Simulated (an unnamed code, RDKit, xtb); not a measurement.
# C4H6F3N: ranking a sample of isomers

A sample of isomers of C4H6F3N is drawn. Aim: find which of them has the lowest free energy at 298.15 K, then its properties. The sample is small against all isomers, and the most stable one of this formula need not be in it.

The funnel: GFN2-xTB relaxations, single points with a density functional, relaxations at PBE0-D3(BJ)/def2-SVP, harmonic vibrations (at GFN2-xTB), and a last energy at a higher level. All values are calculated.

## Step 1: Candidates

Isomers were taken from a list of plausible structures; this is a sample, not all of them. That gives 14 candidates.

| label | SMILES | spin |
| --- | --- | --- |
| c006 | C/N=C/CC(F)(F)F | singlet |
| c009 | N[C@@H]1C[C@@H]1C(F)(F)F | singlet |
| c019 | N=CCC(F)(F)CF | singlet |
| c123 | C[C@H](N)C(F)=C(F)F | singlet |
| c172 | N=C(CF)CC(F)F | singlet |
| c236 | FC(F)(F)C[C@@H]1CN1 | singlet |
| c254 | FC(F)C1(F)CNC1 | singlet |
| c285 | C/C=N/CC(F)(F)F | singlet |
| c360 | NC/C=C\C(F)(F)F | singlet |
| c361 | C[C@H](C=N)C(F)(F)F | singlet |
| c408 | C=NCCC(F)(F)F | singlet |
| c423 | C=C(CN)C(F)(F)F | singlet |
| c446 | C=C[C@H](N)C(F)(F)F | singlet |
| c804 | N=CC(F)(CF)CF | singlet |

Candidates are built by distance geometry, with a force field where one applies, in up to four conformers (letters a to d).

## Step 2: First filter: tight binding

All 39 starts are relaxed the same way. One of them, c006a (taken from a list of plausible isomers, embedded by distance geometry and MMFF94), in full:

The input, start.xyz:

```xyz
14
c006a
C     -0.938610     2.254412    -0.372331
C      0.269604     0.340380     0.007499
C      0.686139    -1.097745    -0.176862
C      0.647097    -1.801066     1.132291
F     -0.642741    -1.837789     1.614523
F      1.450463    -1.239177     2.027857
F      1.054997    -3.117223     0.944904
N     -0.666410     0.863215    -0.724328
H     -1.971292     2.460722    -0.601094
H     -0.808724     2.470457     0.702087
H     -0.310783     2.887185    -0.944430
H      0.793945     0.914022     0.768765
H      1.697202    -1.072193    -0.540514
H      0.081508    -1.553423    -0.969379
```

Started as:

```
$ xtb start.xyz --gfn 2 --opt
```

The program printed, cut to the lines that bear on the results:

```text
* xtb version 6.7.1
[...]
          :  # basis functions                  38          :
[...]
          :  # electrons                        48          :
[...]
          :  Hamiltonian                  GFN2-xTB          :
[...]
          :  net charge                          0          :
          :  unpaired electrons                  0          :
[...]
   *** convergence criteria satisfied after 10 iterations ***
[...]
   *** GEOMETRY OPTIMIZATION CONVERGED AFTER 23 ITERATIONS ***
[...]
   *** convergence criteria satisfied after 3 iterations ***
[...]
         ::                     SUMMARY                     ::
         :::::::::::::::::::::::::::::::::::::::::::::::::::::
         :: total energy             -28.732742476292 Eh    ::
         :: gradient norm              0.000392270544 Eh/a0 ::
         :: HOMO-LUMO gap              3.745406458996 eV    ::
         ::.................................................::
         :: SCC energy               -28.955930444711 Eh    ::
         :: -> isotropic ES            0.048912714694 Eh    ::
         :: -> anisotropic ES          0.001498269841 Eh    ::
         :: -> anisotropic XC         -0.005133690801 Eh    ::
         :: -> dispersion             -0.007627779531 Eh    ::
         :: repulsion energy           0.223187968419 Eh    ::
         :: add. restraining           0.000000000000 Eh    ::
         :: total charge              -0.000000000000 e     ::
         :::::::::::::::::::::::::::::::::::::::::::::::::::::
[...]
        24        2.0000           -0.3955613             -10.7638 (HOMO)
        25                         -0.2579201              -7.0184 (LUMO)
[...]
     #   Z          covCN         q      C6AA      α(0)
     1   6 C        3.719    -0.032    21.257     6.585
     2   6 C        2.854     0.077    26.282     8.403
     3   6 C        3.812    -0.094    22.279     6.718
     4   6 C        3.333     0.489    17.291     6.592
     5   9 F        0.791    -0.201    11.249     3.962
     6   9 F        0.791    -0.205    11.290     3.969
     7   9 F        0.791    -0.206    11.292     3.970
     8   7 N        1.826    -0.199    26.139     7.576
     9   1 H        0.925     0.068     2.112     2.273
    10   1 H        0.924     0.025     2.663     2.552
    11   1 H        0.925     0.065     2.143     2.289
    12   1 H        0.923     0.021     2.715     2.577
    13   1 H        0.924     0.091     1.871     2.139
    14   1 H        0.924     0.102     1.770     2.080
[...]
     #   Z sym  total        # sym  WBO       # sym  WBO       # sym  WBO
 ---------------------------------------------------------------------------
     1   6 C    3.983 --     8 N    1.045    10 H    0.974    11 H    0.961
                             9 H    0.961
     2   6 C    3.975 --     8 N    1.930     3 C    1.010    12 H    0.937
     3   6 C    3.980 --     2 C    1.010    14 H    0.962     4 C    0.953
                            13 H    0.950
     4   6 C    3.833 --     3 C    0.953     5 F    0.953     6 F    0.948
                             7 F    0.947
     5   9 F    1.078 --     4 C    0.953
     6   9 F    1.072 --     4 C    0.948
     7   9 F    1.072 --     4 C    0.947
     8   7 N    3.093 --     2 C    1.930     1 C    1.045
     9   1 H    0.995 --     1 C    0.961
    10   1 H    0.999 --     1 C    0.974
[...]
molecular dipole:
                 x           y           z       tot (Debye)
 q only:        0.066       0.858      -0.832
   full:        0.299       0.984      -0.595       3.019
molecular quadrupole (traceless):
[...]
          | TOTAL ENERGY              -28.732742476292 Eh   |
          | GRADIENT NORM               0.000392270544 Eh/α |
          | HOMO-LUMO GAP               3.745406458996 eV   |
           -------------------------------------------------
[...]
```

## Step 3: Distinct minima at GFN2-xTB

39 of the 39 relaxations converged; 1 ended on a minimum already found. 38 distinct structures remain, the lowest 22 here:

| label | start | SMILES after | spin | energy (kcal/mol) |
| --- | --- | --- | --- | --- |
| c285a | drawn | C/C=N/CC(F)(F)F | singlet | 0.0 |
| c006a | drawn | C/N=C/CC(F)(F)F | singlet | 0.2 |
| c006b | drawn | C/N=C/CC(F)(F)F | singlet | 1.5 |
| c285b | drawn | C/C=N/CC(F)(F)F | singlet | 1.8 |
| c236a | drawn | FC(F)(F)C[C@@H]1CN1 | singlet | 4.4 |
| c408b | drawn | C=NCCC(F)(F)F | singlet | 4.7 |
| c236c | drawn | FC(F)(F)C[C@@H]1CN1 | singlet | 4.8 |
| c236b | drawn | FC(F)(F)C[C@@H]1CN1 | singlet | 4.8 |
| c361b | drawn | C[C@H](C=N)C(F)(F)F | singlet | 4.8 |
| c361a | drawn | C[C@H](C=N)C(F)(F)F | singlet | 5.7 |
| c009a | drawn | N[C@@H]1C[C@@H]1C(F)(F)F | singlet | 5.8 |
| c408a | drawn | C=NCCC(F)(F)F | singlet | 5.8 |
| c172a | drawn | N=C(CF)CC(F)F | singlet | 7.8 |
| c172b | drawn | N=C(CF)CC(F)F | singlet | 8.5 |
| c172d | drawn | N=C(CF)CC(F)F | singlet | 8.6 |
| c172c | drawn | N=C(CF)CC(F)F | singlet | 9.0 |
| c254b | drawn | FC(F)C1(F)CNC1 | singlet | 9.9 |
| c254a | drawn | FC(F)C1(F)CNC1 | singlet | 10.0 |
| c254c | drawn | FC(F)C1(F)CNC1 | singlet | 13.1 |
| c423a | drawn | C=C(CN)C(F)(F)F | singlet | 13.2 |
| c019c | drawn | N=CCC(F)(F)CF | singlet | 13.4 |
| c423c | drawn | C=C(CN)C(F)(F)F | singlet | 13.4 |

## Step 4: Single points on the low minima

A choice of the minima (the low ones first, few conformers of a pattern, up to a cap) and the lowest that fell apart get a single point at r2SCAN-D4/def2-SVP on the tight-binding geometry, and one at HF/STO-3G for comparison. The lowest singlets are also tried as triplets at the same geometry (label ending in t). Within 30 kcal/mol but not screened, among others: c236b, c172d, c172c, c254c, c019c, c423c, c019d, c019a, c446a, c360a and 12 more. The first, c285a:

The input, input.yaml:

```yaml
crystal:
  periodic: [false, false, false]
  atoms:
    - {symbol: C, position_ang: [-0.537619, 0.103561, -1.509501]}
    - {symbol: C, position_ang: [0.004867, 0.872245, -0.366147]}
    - {symbol: C, position_ang: [0.288489, 1.291347, 1.911737]}
    - {symbol: C, position_ang: [1.293391, 0.409274, 2.642539]}
    - {symbol: F, position_ang: [2.314911, 0.051397, 1.851200]}
    - {symbol: F, position_ang: [1.835122, 1.056576, 3.689352]}
    - {symbol: F, position_ang: [0.759408, -0.714468, 3.122241]}
    - {symbol: "N", position_ang: [-0.266775, 0.555384, 0.818311]}
    - {symbol: H, position_ang: [0.285929, -0.315834, -2.085762]}
    - {symbol: H, position_ang: [-1.098968, 0.764815, -2.167609]}
    - {symbol: H, position_ang: [-1.178398, -0.696423, -1.152666]}
    - {symbol: H, position_ang: [0.648877, 1.729506, -0.615510]}
    - {symbol: H, position_ang: [0.821513, 2.211013, 1.614114]}
    - {symbol: H, position_ang: [-0.509315, 1.532474, 2.619950]}
basis:
  gaussian:
    orbitals: def2-SVP
hamiltonian:
  xc: r2scan
  dispersion: d4
total_charge: 0
scf:
  lower_state_search: "off"
```

Started as:

```
$ dft run input.yaml --threads 4 --pin off --max-ram 7830MiB --events-out events.jsonl --progress --plain --runs-dir runs
```

The program printed, cut to the lines that bear on the results:

```text
Warning: RAYON_NUM_THREADS=4 ignored (pool sized by the plan → 4); use --threads N
Functional definition: r2SCAN
  name "r2SCAN"
[...]
1596 factors; their error is unknown
[...]
mean field -13868.97832004 eV, -509.6755525304 hartree, gradient 7.2e-6 eV, S^2 0.000000; 0 other end points of the search recorded, 0 dependent functions left out
reference -13868.97832893 eV, -509.6755528571 hartree; 32, 32 occupied and 110, 110 virtual orbitals, 1596 factors
Total energy: -13869.05155017 eV, -509.6782436879 hartree
Checks for a lower state left out: stability, starts, cluster_reference, orbital_swaps, neighbouring_geometries, increment
```

Wall time 0.84 s (4 threads of Intel Xeon 6975P-C (Granite Rapids), shared host); peak memory 0.21 GiB.

Relative energies in kcal/mol, each column from its lowest structure that stays in one piece:

| label | SMILES | spin | GFN2-xTB | HF/STO-3G | r2SCAN-D4/def2-SVP |
| --- | --- | --- | --- | --- | --- |
| c361a | C[C@H](C=N)C(F)(F)F | singlet | 5.7 | 1.6 | 0.0 |
| c361b | C[C@H](C=N)C(F)(F)F | singlet | 4.8 | 1.6 | 2.7 |
| c285a | C/C=N/CC(F)(F)F | singlet | 0.0 | 0.4 | 3.8 |
| c006a | C/N=C/CC(F)(F)F | singlet | 0.2 | 0.0 | 4.6 |
| c285b | C/C=N/CC(F)(F)F | singlet | 1.8 | 1.4 | 5.5 |
| c006b | C/N=C/CC(F)(F)F | singlet | 1.5 | 0.8 | 6.2 |
| c408b | C=NCCC(F)(F)F | singlet | 4.7 | 3.9 | 8.2 |
| c423a | C=C(CN)C(F)(F)F | singlet | 13.2 | 13.8 | 8.8 |
| c009a | N[C@@H]1C[C@@H]1C(F)(F)F | singlet | 5.8 | 8.4 | 9.5 |
| c408a | C=NCCC(F)(F)F | singlet | 5.8 | 4.7 | 10.1 |
| c236a | FC(F)(F)C[C@@H]1CN1 | singlet | 4.4 | 6.3 | 14.0 |
| c236c | FC(F)(F)C[C@@H]1CN1 | singlet | 4.8 | 6.7 | 14.7 |
| c172a | N=C(CF)CC(F)F | singlet | 7.8 | 13.7 | 15.2 |
| c172b | N=C(CF)CC(F)F | singlet | 8.5 | 14.5 | 15.4 |
| c254a | FC(F)C1(F)CNC1 | singlet | 10.0 | 4.2 | 30.6 |
| c254b | FC(F)C1(F)CNC1 | singlet | 9.9 | 4.2 | 30.7 |
| c361at | C[C@H](C=N)C(F)(F)F | triplet | – | – | 99.2 |
| c285at | C/C=N/CC(F)(F)F | triplet | – | – | 102.8 |

Measured from c361a, GFN2-xTB misplaces c254b by 26 kcal/mol against r2SCAN-D4/def2-SVP, so minima dropped on its energies alone could hide the lowest isomer.

## Step 5: Third filter: density-functional geometries

6 candidates are relaxed at PBE0-D3(BJ)/def2-SVP (chosen among the lowest in one piece, one conformer a pattern). The first, c361a:

The input, input.yaml:

```yaml
basis:
  gaussian:
    orbitals: def2-SVP
crystal:
  periodic: [false, false, false]
  atoms:
    - symbol: C
      position_ang: [1.245211, -0.868205, -0.671814]
    - symbol: C
      position_ang: [-0.049413, -0.573452, 0.078424]
    - symbol: C
      position_ang: [-0.231918, 0.894436, 0.369600]
    - symbol: C
      position_ang: [-0.087585, -1.346587, 1.391651]
    - symbol: F
      position_ang: [-1.236243, -1.153262, 2.064383]
    - symbol: F
      position_ang: [0.013537, -2.669964, 1.200836]
    - symbol: F
      position_ang: [0.901232, -1.002310, 2.225496]
    - symbol: N
      position_ang: [0.545761, 1.733195, -0.133776]
    - symbol: H
      position_ang: [1.250557, -0.312797, -1.603591]
    - symbol: H
      position_ang: [2.097076, -0.545725, -0.079468]
    - symbol: H
      position_ang: [1.331616, -1.931540, -0.879987]
    - symbol: H
      position_ang: [-0.917147, -0.917016, -0.499314]
    - symbol: H
      position_ang: [-1.081265, 1.119936, 1.028006]
    - symbol: H
      position_ang: [0.362708, 2.705758, 0.097071]
hamiltonian:
  xc: pbe0
  dispersion: d3bj
scf:
  lower_state_search: "off"
relax:
  f_tol: 0.006
```

Started as:

```
$ dft run input.yaml --threads 4 --pin off --max-ram 7830MiB --events-out events.jsonl --progress --plain --runs-dir runs
```

The program printed, cut to the lines that bear on the results:

```text
Warning: RAYON_NUM_THREADS=4 ignored (pool sized by the plan → 4); use --threads N
[...]
Functional definition: PBE0
  name "PBE0"
[...]
1582 factors; integrals over basis functions are off by at most 3.1e-4 eV
[...]
mean field -13861.60037965 eV, -509.4044182218 hartree, gradient 4.1e-6 eV, S^2 0.000000; 0 other end points of the search recorded, 0 dependent functions left out
[...]
reference -13861.60040306 eV, -509.4044190823 hartree; 32, 32 occupied and 110, 110 virtual orbitals, 1582 factors
relax step   1: F+E_penalty+E_count = -13861.86112140 eV  Δ(F+E_penalty+E_count) = +0.000e0 eV  max|allowed force component| = 9.172e-1 eV/Å  Δτ_max = 0.0000 Å  (16 SCF iters, accepted)
[...]
relax step   3: F+E_penalty+E_count = -13861.91774891 eV  Δ(F+E_penalty+E_count) = -1.216e-2 eV  max|allowed force component| = 1.114e-1 eV/Å  Δτ_max = 0.0422 Å  (21 SCF iters, accepted)
[...]
Atom 5 at    -0.007808    -2.667609     1.192026 Å, force     0.000149    -0.001116    -0.000485 eV/Å
Atom 6 at     0.893007    -1.012538     2.237136 Å, force    -0.001091    -0.000814    -0.000925 eV/Å
Atom 7 at     0.542287     1.764450    -0.162176 Å, force    -0.000953     0.000543     0.000850 eV/Å
Atom 8 at     1.268035    -0.308591    -1.607301 Å, force    -0.000108     0.000024     0.000236 eV/Å
Atom 9 at     2.137829    -0.588167    -0.093080 Å, force     0.000186    -0.000313    -0.000298 eV/Å
Atom 10 at     1.317887    -1.956005    -0.904478 Å, force    -0.000263     0.000248     0.000165 eV/Å
Atom 11 at    -0.901636    -0.909470    -0.471768 Å, force    -0.000077    -0.000668     0.000402 eV/Å
Atom 12 at    -1.049933     1.142109     1.044997 Å, force     0.000535    -0.000206    -0.000182 eV/Å
Atom 13 at     0.255204     2.706417     0.117164 Å, force     0.000371    -0.000003    -0.000242 eV/Å
Dipole moment:    -0.242357     0.219457    -0.159115 e Å
Checks for a lower state left out: stability, starts, cluster_reference, orbital_swaps, neighbouring_geometries, increment
```

Run time: 12 s. Hardware: 4 threads of Intel Xeon 6975P-C (Granite Rapids), shared host; peak memory 0.41 GiB.

Energy change by step (eV): 0.0000, -0.0445, -0.0566, -0.0582, -0.0581, -0.0584, -0.0584, -0.0584, -0.0584, -0.0585.

After the run. Bond lengths: C1–C2 1.518 Å, C2–C3 1.509 Å, C2–C4 1.517 Å, C4–F5 1.340 Å, C4–F6 1.335 Å, C4–F7 1.336 Å, C3–N8 1.265 Å, C1–H9 1.097 Å, C1–H10 1.099 Å, C1–H11 1.098 Å, C2–H12 1.106 Å, C3–H13 1.106 Å, N8–H14 1.024 Å. Some angles: C1–C2–C3 113.4°, C1–C2–C4 112.0°, C3–C2–C4 109.8°, C2–C3–N8 121.2°, C2–C4–F5 111.3°, C2–C4–F6 111.6°, C2–C4–F7 111.7°, F5–C4–F6 107.2°, F5–C4–F7 107.2°, F6–C4–F7 107.6°.

## Step 6: The relaxed candidates

| label | spin | r2SCAN-D4/def2-SVP (kcal/mol) | PBE0-D3(BJ)/def2-SVP, relaxed (kcal/mol) | time |
| --- | --- | --- | --- | --- |
| c361a | singlet | 0.0 | 0.0 | 12 s |
| c285a | singlet | 3.8 | 3.8 | 13 s |
| c006a | singlet | 4.6 | 4.6 | 11 s |
| c009a | singlet | 9.5 | 7.9 | 11 s |
| c408b | singlet | 8.2 | 8.1 | 18 s |
| c423a | singlet | 8.8 | 8.9 | 7.5 s |

c361a: Bond lengths: C1–C2 1.518 Å, C2–C3 1.509 Å, C2–C4 1.517 Å, C4–F5 1.340 Å, C4–F6 1.335 Å, C4–F7 1.336 Å, C3–N8 1.265 Å, C1–H9 1.097 Å, C1–H10 1.099 Å, C1–H11 1.098 Å, C2–H12 1.106 Å, C3–H13 1.106 Å, N8–H14 1.024 Å. Some angles: C1–C2–C3 113.4°, C1–C2–C4 112.0°, C3–C2–C4 109.8°, C2–C3–N8 121.2°, C2–C4–F5 111.3°, C2–C4–F6 111.6°, C2–C4–F7 111.7°, F5–C4–F6 107.2°, F5–C4–F7 107.2°, F6–C4–F7 107.6°.

c285a: Bond lengths: C1–C2 1.488 Å, C3–C4 1.514 Å, C4–F5 1.336 Å, C4–F6 1.338 Å, C4–F7 1.330 Å, C2–N8 1.266 Å, C3–N8 1.431 Å, C1–H9 1.102 Å, C1–H10 1.102 Å, C1–H11 1.098 Å, C2–H12 1.112 Å, C3–H13 1.109 Å, C3–H14 1.102 Å. Some angles: C1–C2–N8 122.5°, C3–C4–F5 111.2°, C3–C4–F6 109.9°, C3–C4–F7 112.4°, F5–C4–F6 107.6°, F5–C4–F7 107.8°, F6–C4–F7 107.7°, C4–C3–N8 110.7°, C2–N8–C3 118.0°, C1–C2–H12 116.5°.

c006a: Bond lengths: C2–C3 1.498 Å, C3–C4 1.508 Å, C4–F5 1.335 Å, C4–F6 1.340 Å, C4–F7 1.335 Å, C1–N8 1.434 Å, C2–N8 1.262 Å, C1–H9 1.102 Å, C1–H10 1.108 Å, C1–H11 1.102 Å, C2–H12 1.110 Å, C3–H13 1.102 Å, C3–H14 1.098 Å. Some angles: C2–C3–C4 112.8°, C3–C2–N8 121.3°, C3–C4–F5 111.7°, C3–C4–F6 111.3°, C3–C4–F7 111.3°, F5–C4–F6 107.2°, F5–C4–F7 107.7°, F6–C4–F7 107.4°, C1–N8–C2 118.7°, C2–C3–H13 110.2°.

c009a: Bond lengths: C1–C2 1.489 Å, C1–C3 1.521 Å, C2–C3 1.505 Å, C3–C4 1.491 Å, C4–F5 1.337 Å, C4–F6 1.345 Å, C4–F7 1.340 Å, C1–N8 1.424 Å, N8–H9 1.016 Å, N8–H10 1.018 Å, C1–H11 1.096 Å, C2–H12 1.094 Å, C2–H13 1.092 Å, C3–H14 1.094 Å. Some angles: C1–C2–C3 61.0°, C2–C1–C3 60.0°, C2–C1–N8 121.0°, C3–C1–N8 125.0°, C1–C3–C2 59.0°, C1–C3–C4 120.4°, C2–C3–C4 120.5°, C3–C4–F5 111.8°, C3–C4–F6 112.7°, C3–C4–F7 111.4°.

## Step 7: Are they minima? Harmonic frequencies

The lowest few in one piece go on as finalists (c423a drops out). In this search the thermal terms come from GFN2-xTB at its own nearest minimum. The first, c361a:

The input, start.xyz:

```xyz
14
c361a
C      1.253405    -0.884289    -0.673846
C     -0.015619    -0.574819     0.099656
C     -0.207224     0.897115     0.371720
C     -0.091992    -1.351972     1.400430
F     -1.249315    -1.124166     2.037036
F     -0.007808    -2.667609     1.192026
F      0.893007    -1.012538     2.237136
N      0.542287     1.764450    -0.162176
H      1.268035    -0.308591    -1.607301
H      2.137829    -0.588167    -0.093080
H      1.317887    -1.956005    -0.904478
H     -0.901636    -0.909470    -0.471768
H     -1.049933     1.142109     1.044997
H      0.255204     2.706417     0.117164
```

Started as:

```
$ xtb start.xyz --gfn 2 --ohess tight
```

The program printed, cut to the lines that bear on the results:

```text
* xtb version 6.7.1
[...]
          :  # basis functions                  38          :
[...]
          :  # electrons                        48          :
[...]
          :  Hamiltonian                  GFN2-xTB          :
[...]
          :  net charge                          0          :
          :  unpaired electrons                  0          :
[...]
   *** convergence criteria satisfied after 11 iterations ***
[...]
   *** GEOMETRY OPTIMIZATION CONVERGED AFTER 6 ITERATIONS ***
[...]
   *** convergence criteria satisfied after 3 iterations ***
[...]
         ::                     SUMMARY                     ::
         :::::::::::::::::::::::::::::::::::::::::::::::::::::
         :: total energy             -28.723919994324 Eh    ::
         :: gradient norm              0.000739825471 Eh/a0 ::
         :: HOMO-LUMO gap              3.727108466377 eV    ::
         ::.................................................::
         :: SCC energy               -28.949115710297 Eh    ::
         :: -> isotropic ES            0.051263882176 Eh    ::
         :: -> anisotropic ES          0.000305993522 Eh    ::
         :: -> anisotropic XC         -0.004606977220 Eh    ::
         :: -> dispersion             -0.008555600368 Eh    ::
         :: repulsion energy           0.225195715972 Eh    ::
         :: add. restraining           0.000000000000 Eh    ::
         :: total charge               0.000000000000 e     ::
         :::::::::::::::::::::::::::::::::::::::::::::::::::::
[...]
        24        2.0000           -0.4043327             -11.0025 (HOMO)
        25                         -0.2673641              -7.2753 (LUMO)
[...]
molecular dipole:
                 x           y           z       tot (Debye)
 q only:        0.017       0.497      -0.928
   full:       -0.389       0.576      -0.676       2.465
molecular quadrupole (traceless):
[...]
          | TOTAL ENERGY              -28.723919994324 Eh   |
          | TOTAL ENTHALPY            -28.615519108430 Eh   |
          | TOTAL FREE ENERGY         -28.658561484544 Eh   |
          | GRADIENT NORM               0.000739837091 Eh/α |
[...]
```

## Step 8: Zero-point energy and free-energy terms

As xtb prints them, at 298.15 K, with its own treatment of low modes:

| label | SMILES | spin | lowest mode (cm⁻¹) | zero-point (kcal/mol) | G − E (kcal/mol) |
| --- | --- | --- | --- | --- | --- |
| c361a | C[C@H](C=N)C(F)(F)F | singlet | 57 | 62.0 | 41.0 |
| c285a | C/C=N/CC(F)(F)F | singlet | 48 | 61.4 | 40.1 |
| c006a | C/N=C/CC(F)(F)F | singlet | 52 | 61.5 | 40.2 |
| c009a | N[C@@H]1C[C@@H]1C(F)(F)F | singlet | 37 | 63.0 | 42.7 |
| c408b | C=NCCC(F)(F)F | singlet | 32 | 61.8 | 40.8 |

(Continued in part 2 of 2.)
